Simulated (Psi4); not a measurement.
# GaH3F− ([GaFH3]-) at B2PLYP/aug-cc-pVTZ (density fitting, density fitting for correlation, sweep point 11)

What is the vertical electron affinity of GaH3F− ([GaFH3]-) at B2PLYP/aug-cc-pVTZ (density fitting, density fitting for correlation, sweep point 11)? 

The results are computed with Psi4 1.11.

4 further runs of the same task are left out: 4 for a known fault of the program.

## 1. Starting point

GaH3F−: 5 atoms, total charge -1, spin state singlet. As SMILES, `[H][Ga-]([H])([H])[F]`. Geometry: a GFN2-xTB relaxation, a rough one for these elements and not checked as a minimum.

Bond lengths: Ga1–F2 1.780 Å, Ga1–H3 1.555 Å, Ga1–H4 1.553 Å, Ga1–H5 1.555 Å. Angles: F2–Ga1–H3 106.3°, F2–Ga1–H4 106.5°, F2–Ga1–H5 106.5°, H3–Ga1–H4 112.2°, H3–Ga1–H5 112.4°, H4–Ga1–H5 112.4°.

## 2. The energy at B2PLYP/aug-cc-pVTZ (density fitting, density fitting for correlation, sweep point 11)

Input file input.inp:

```
memory 1600 mb

molecule geom {
  -1 1
  Ga    -0.001630     0.000950    -0.092090
  F      0.012090    -0.018880     1.687450
  H      1.487040     0.011700    -0.540050
  H     -0.751680     1.294240    -0.514180
  H     -0.745820    -1.288010    -0.541120
  units angstrom
  symmetry c1
}

set globals {
  basis                aug-cc-pVTZ
  reference            rks
  puream               true
  scf_type             df
  dft_radial_points    99
  dft_spherical_points 590
  num_frozen_docc      10
}

E = energy("b2plyp")
print_variables()
```

On the command line:

```
$ psi4 -i input.inp -o input.out -n 1
```

input.out:

```text
[...]
  Running in c1 symmetry.
[...]
  Nuclear repulsion =  120.580453360537604
[...]
  Multiplicity = 1
[...]
  Nalpha       = 22
  Nbeta        = 22
[...]
    Number of basis functions: 174
[...]
   @DF-RKS iter   1: -2024.32471330728686   -2.19919e+00   1.38607e-02 DIIS/ADIIS
[...]
   @DF-RKS iter   9: -2026.05725367187370   -4.00989e-08   2.23281e-07 DIIS
[...]
    Orbital Energies [Eh]
    ---------------------
    Doubly Occupied:
       1A   -374.928632     2A    -46.603972     3A    -41.178083
       4A    -41.178079     5A    -41.178016     6A    -25.069249
       7A     -5.621673     8A     -3.825365     9A     -3.824421
      10A     -3.824412    11A     -1.057173    12A     -0.740314
      13A     -0.740294    14A     -0.737001    15A     -0.735092
      16A     -0.735076    17A     -0.335353    18A     -0.251356
      19A     -0.251346    20A     -0.226992    21A     -0.128774
      22A     -0.128541
[...]
  @DF-RKS Final Energy: -2026.05725367187370
   => Energetics <=
    Nuclear Repulsion Energy =            120.5804533605376037
    One-Electron Energy =               -3077.3996283232718270
    Two-Electron Energy =                 972.1622967565705267
    DFT Exchange-Correlation Energy =     -41.4003754657100984
    Empirical Dispersion Energy =           0.0000000000000000
    VV10 Nonlocal Energy =                  0.0000000000000000
    Total Energy =                      -2026.0572536718736956
[...]
 Multipole Moments:
 ------------------------------------------------------------------------------------
     Multipole            Electronic (a.u.)      Nuclear  (a.u.)        Total (a.u.)
 ------------------------------------------------------------------------------------
 L = 1.  Multiply by 2.5417464519 to convert [e a0] to [Debye]
 Dipole X            :         -0.0001329           -0.0050553           -0.0051882
 Dipole Y            :         -0.0121339            0.0142607            0.0021268
 Dipole Z            :          1.1029636           -1.2459248           -0.1429612
 Magnitude           :                                                    0.1430711
[...]
```

Run time: 66 s. Hardware: 1 thread of AMD EPYC, shared host; peak memory 1.4 GiB.

## 3. Doublet [GaH3F]2− at the same level

Input file calc.inp:

```
memory 1.6 GB

molecule geom {
  -2 2
  Ga    -0.001630     0.000950    -0.092090
  F      0.012090    -0.018880     1.687450
  H      1.487040     0.011700    -0.540050
  H     -0.751680     1.294240    -0.514180
  H     -0.745820    -1.288010    -0.541120
  symmetry c1
}

set {
  reference            uks
  puream               true
  scf_type             df
  dft_radial_points    99
  dft_spherical_points 590
  num_frozen_docc      10
  maxiter              150
}

result, w = energy('b2plyp/aug-cc-pVTZ', return_wfn=True)
```

On the command line:

```
$ psi4 -n 1 calc.inp calc.out
```

calc.out:

```text
[...]
  Running in c1 symmetry.
[...]
  Nuclear repulsion =  120.580453360537604
[...]
  Multiplicity = 2
[...]
  Nalpha       = 23
  Nbeta        = 22
[...]
    Number of basis functions: 174
[...]
   @DF-UKS iter   1: -2023.56056586611908   -1.43504e+00   1.47036e-02 ADIIS/DIIS
[...]
   @DF-UKS iter  10: -2025.95151027778229   -4.55982e-08   3.15299e-07 DIIS
[...]
   @S^2 Observed:                7.500284353E-01
[...]
    Orbital Energies [Eh]
    ---------------------
    Alpha Occupied:
       1A   -374.842738     2A    -46.518082     3A    -41.092180
       4A    -41.092175     5A    -41.092144     6A    -24.986322
       7A     -5.535798     8A     -3.739550     9A     -3.738508
      10A     -3.738500    11A     -0.974451    12A     -0.654411
      13A     -0.654391    14A     -0.651334    15A     -0.649204
      16A     -0.649188    17A     -0.251049    18A     -0.168605
      19A     -0.168596    20A     -0.142457    21A     -0.042827
      22A     -0.042599    23A      0.116577
    Alpha Virtual:
      24A      0.182404    25A      0.182436    26A      0.198154
[...]
  @DF-UKS Final Energy: -2025.95151027778229
   => Energetics <=
    Nuclear Repulsion Energy =            120.5804533605376037
    One-Electron Energy =               -3081.0373516918070891
    Two-Electron Energy =                 975.9288930977470500
    DFT Exchange-Correlation Energy =     -41.4235050442600254
    Empirical Dispersion Energy =           0.0000000000000000
    VV10 Nonlocal Energy =                  0.0000000000000000
    Total Energy =                      -2025.9515102777822904
[...]
 Multipole Moments:
 ------------------------------------------------------------------------------------
     Multipole            Electronic (a.u.)      Nuclear  (a.u.)        Total (a.u.)
 ------------------------------------------------------------------------------------
 L = 1.  Multiply by 2.5417464519 to convert [e a0] to [Debye]
 Dipole X            :          0.0319430           -0.0050553            0.0268877
 Dipole Y            :         -0.0533738            0.0142607           -0.0391131
 Dipole Z            :          4.3525376           -1.2459248            3.1066128
 Magnitude           :                                                    3.1069754
[...]
```

Run time: 2.2 min. Hardware: 1 thread of AMD EPYC, shared host; peak memory 1.4 GiB.

## 4. Results

Level: B2PLYP/aug-cc-pVTZ (density fitting, density fitting for correlation, sweep point 11), 10 core orbitals frozen.

| quantity | value |
| --- | --- |
| singlet GaH3F−: total energy | -2026.21599 Eh |
| singlet GaH3F−: HOMO energy (SCF part's orbitals) | -3.50 eV |
| singlet GaH3F−: LUMO energy (SCF part's orbitals) | 2.83 eV |
| singlet GaH3F−: HOMO–LUMO gap (to an unbound level, set by the basis) | 6.33 eV |
| doublet [GaH3F]2−: total energy | -2026.11058 Eh |
| doublet [GaH3F]2−: HOMO energy (SCF part's orbitals) (highest over α and β) | 3.17 eV |
| doublet [GaH3F]2−: LUMO energy (SCF part's orbitals) (lowest over α and β) | 4.39 eV |
| doublet [GaH3F]2−: ⟨S²⟩ | 0.750 |
| vertical electron affinity (to the doublet dianion) | -2.868 eV |

The dianion lies 2.87 eV (277 kJ/mol) above the anion: the electron isn't bound at this level, and such a value depends on the basis. The HOMO (doublet [GaH3F]2−) lies at positive energy, 3.17 eV; only total energies tell whether the electron is bound.
